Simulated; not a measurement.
This script for energies of removing a hydrogen of BH6NOSi, SMILES NB[SiH2]O with the program through its Python package holds a mistake.

The script, `bh6nosi.py`:
```python
# -*- coding: utf-8 -*-
"""Cost of removing each kind of hydrogen from BH6NOSi, fragments frozen."""

import logging
import sys

import dft as az

logging.basicConfig(stream=sys.stdout, format="%(levelname)s %(message)s")
log = logging.getLogger("calc")
log.setLevel(logging.INFO)


def energy_of(molecule, charge=0, unpaired=0):
    calc = (
        molecule.calculation()
        .basis("def2-TZVP")
        .functional("pbe0")
    )
    if charge:
        calc = calc.charge(charge)
    if unpaired:
        calc = calc.spin("collinear", total=unpaired)
    report = calc.run().report
    if report["published_state_doubts"]:
        print("  doubts:", report["published_state_doubts"])
    return report["free_energy_ev"]

GEOMETRY = """
N    -0.76920    1.57310   -0.10460
B    -0.84410    0.09570   -0.13530
Si    0.63430   -0.89760    0.55500
O     2.16040   -0.47900   -0.30870
H    -0.94050    1.92870   -1.12120
H    -1.66150    1.94450    0.41390
H    -1.74490   -0.47520   -0.57490
H     0.44400   -2.32340    0.43200
H     0.85660   -0.54470    2.03000
H     1.94790   -0.87330   -1.18320
"""

def without(molecule, index):
    rest = az.Crystal.molecule()
    for i, site in enumerate(molecule.cartesian_sites):
        if i != index:
            rest = rest.atom(site.symbol, site.position_ang)
    return rest

mol = az.Crystal.molecule()
for line in GEOMETRY.strip().splitlines():
    symbol, *xyz = line.split()
    mol = mol.atom(symbol, [float(v) for v in xyz])

whole = energy_of(mol, 0)
hydrogen = energy_of(az.Crystal.molecule().atom("H", (0, 0, 0)), 0, 1)
log.info(f"E(molecule) = {whole:.5f} eV, E(H) = {hydrogen:.5f} eV")
for index in [5, 6, 8]:
    radical = energy_of(without(mol, index), 0, 1)
    log.info(f"H{index}: homolysis {(radical + hydrogen - whole):.3f} eV")
    anion = energy_of(without(mol, index), -1)
    log.info(f"H{index}: loss of a proton {(anion - whole):.3f} eV")
```

```console
$ python bh6nosi.py
Traceback (most recent call last):
  File "bh6nosi.py", line 54, in <module>
    whole = energy_of(mol, 0)
  File "bh6nosi.py", line 17, in energy_of
    .basis("def2-TZVP")
     ~~~~~^^^^^^^^^^^^^
  ...
dft.errors.InputError: .basis: cutoff (an energy: a number in eV, or e.g. 30 * az.Ry) is a number, got 'def2-TZVP'
$ echo $?
1
```
(Library frames cut from the traceback.)

Find the fault and give the corrected script.

The fault: the basis name must go under gaussian=. The correction:

```diff
--- before
+++ after
@@ -16,3 +16,3 @@
         molecule.calculation()
-        .basis("def2-TZVP")
+        .basis(gaussian="def2-TZVP")
         .functional("pbe0")
```

The mended script runs so:

Running `python bh6nosi.py` prints:
```text
INFO E(molecule) = -12182.11622 eV, E(H) = -13.63389 eV
INFO H5: homolysis 3.781 eV
INFO H5: loss of a proton 15.739 eV
INFO H6: homolysis 4.098 eV
INFO H6: loss of a proton 17.946 eV
INFO H8: homolysis 3.696 eV
INFO H8: loss of a proton 16.182 eV
```

What to keep in mind:
- Total energies depend on the basis set; only differences at equal settings carry meaning.
- The geometry is a force-field or estimated start, not a minimum of this method, and the basis set is short of its limit. All parts are taken at fixed geometry, without zero-point energy.
- Anions want diffuse functions, which this basis lacks.
- Timing: 70 s on 1 thread of Intel(R) Xeon(R) Platinum 8488C (Sapphire Rapids), on a shared host, peak memory 0.57 GiB.
